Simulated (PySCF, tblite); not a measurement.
**C₃H₉NSeSi₂: geometry, infrared bands and NMR shifts**

Aim: predict the infrared bands and NMR shifts of C₃H₉NSeSi₂ (`C[C@@H]([SiH3])[Si@H]([SeH])C#N`).

Programs: tblite 0.8.0 and PySCF 2.14.0, with density-fitted response routines of our own. Each step states its level of theory. These are calculated values for one molecule in the gas phase, unless marked as measured. Atoms count from 0, in the outputs and in this text.

## (1) Starting geometry

16 atoms, charge 0, multiplicity 1; geometry from: force field or distance geometry start.

Bonds of the start (Å): C0–C1 1.53, C1–Si2 1.86, C1–Si3 1.84, Si3–Se4 2.24, Si3–C5 1.82, C5–N6 1.16, C0–H7 1.12, C0–H8 1.11, C0–H9 1.08, C1–H10 1.11, Si2–H11 1.47, Si2–H12 1.47, Si2–H13 1.48, Si3–H14 1.48, Se4–H15 1.55.

## (2) Relaxing the molecule with GFN2-xTB

Job settings and geometry (Å):

```
{"job": {"kind": "relax", "xc": "GFN2-xTB", "basis": "xTB"}, "charge": 0, "multiplicity": 1}
C      1.112000    -1.340700    -0.652500
C      0.469500    -0.377600     0.355300
Si     1.639900     1.044400     0.596600
Si    -1.169400     0.089200    -0.344300
Se    -1.732200     2.241800    -0.093100
C     -2.461100    -0.920000     0.450000
N     -3.296000    -1.562400     0.939900
H      1.202700    -0.738600    -1.590200
H      0.396600    -2.184400    -0.763500
H      2.082300    -1.682700    -0.335400
H      0.347700    -0.877200     1.343600
H      1.749800     1.311600     2.035600
H      1.180700     2.272300    -0.061500
H      2.977800     0.646200     0.102500
H     -1.232700    -0.240300    -1.783400
H     -3.275100     2.327500    -0.211200
```

Launch:

```sh
OMP_NUM_THREADS=1 python probes_run.py task.json out
```

The driver reads the jobs from task.json and runs them one after another.

**Question.** This job is followed by: GFN2-xTB harmonic vibrations, gas phase; GIAO PBE0/pcSseg-1 NMR shielding, non-relativistic, gas phase. What will the session give for the following? strongest single infrared mode (GFN2-xTB); zero-point energy (GFN2-xTB); ¹³C shifts against TMS (PBE0/pcSseg-1); ¹H shifts against TMS (PBE0/pcSseg-1, means over atoms taken as alike); ²⁹Si shifts against TMS (PBE0/pcSseg-1); ⁷⁷Se shifts against Me2Se (PBE0/pcSseg-1); ¹⁵N shifts against NH3 (PBE0/pcSseg-1).

As calculated:

| quantity | value |
| --- | --- |
| strongest single infrared mode (GFN2-xTB) | 786 cm⁻¹, 530 km/mol |
| zero-point energy (GFN2-xTB) | 64.6 kcal/mol |
| ¹³C shifts against TMS (PBE0/pcSseg-1) | 125.0, 13.9, 6.5 ppm |
| ¹H shifts against TMS (PBE0/pcSseg-1, means over atoms taken as alike) | 5.22, 3.91, 1.50, 0.87, 0.70 ppm |
| ²⁹Si shifts against TMS (PBE0/pcSseg-1) | -28.9, -67.4 ppm |
| ⁷⁷Se shifts against Me2Se (PBE0/pcSseg-1) | -444 ppm |
| ¹⁵N shifts against NH3 (PBE0/pcSseg-1) | 362.8 ppm |

Relaxing lowered the energy by 0.561 eV in 158 steps; the close pair that moved most is Se4–H15, from 1.550 to 1.434 Å. All 42 modes are real, so the xTB geometry is a minimum. The strongest single mode, at 786 cm⁻¹, is spread over several atoms, H12, H11, H13, Si2 among them. GFN2-xTB is a fitted tight-binding method: band positions and strengths are rough. Its intensities can rank the bands wrongly. The most deshielded carbon is C5 (nitrile carbon), at 125.0 ppm: this is the usual window of a C≡N carbon, which has no attached hydrogen. Spin-orbit coupling is left out, which matters for shieldings and couplings at and beside the heavy atoms.

Wall-clock with 16 atoms in the input: PBE0/pcSseg-1 NMR shielding in PySCF, 38 s, on one thread of Arm Neoverse V2. The hosts were shared with other jobs.
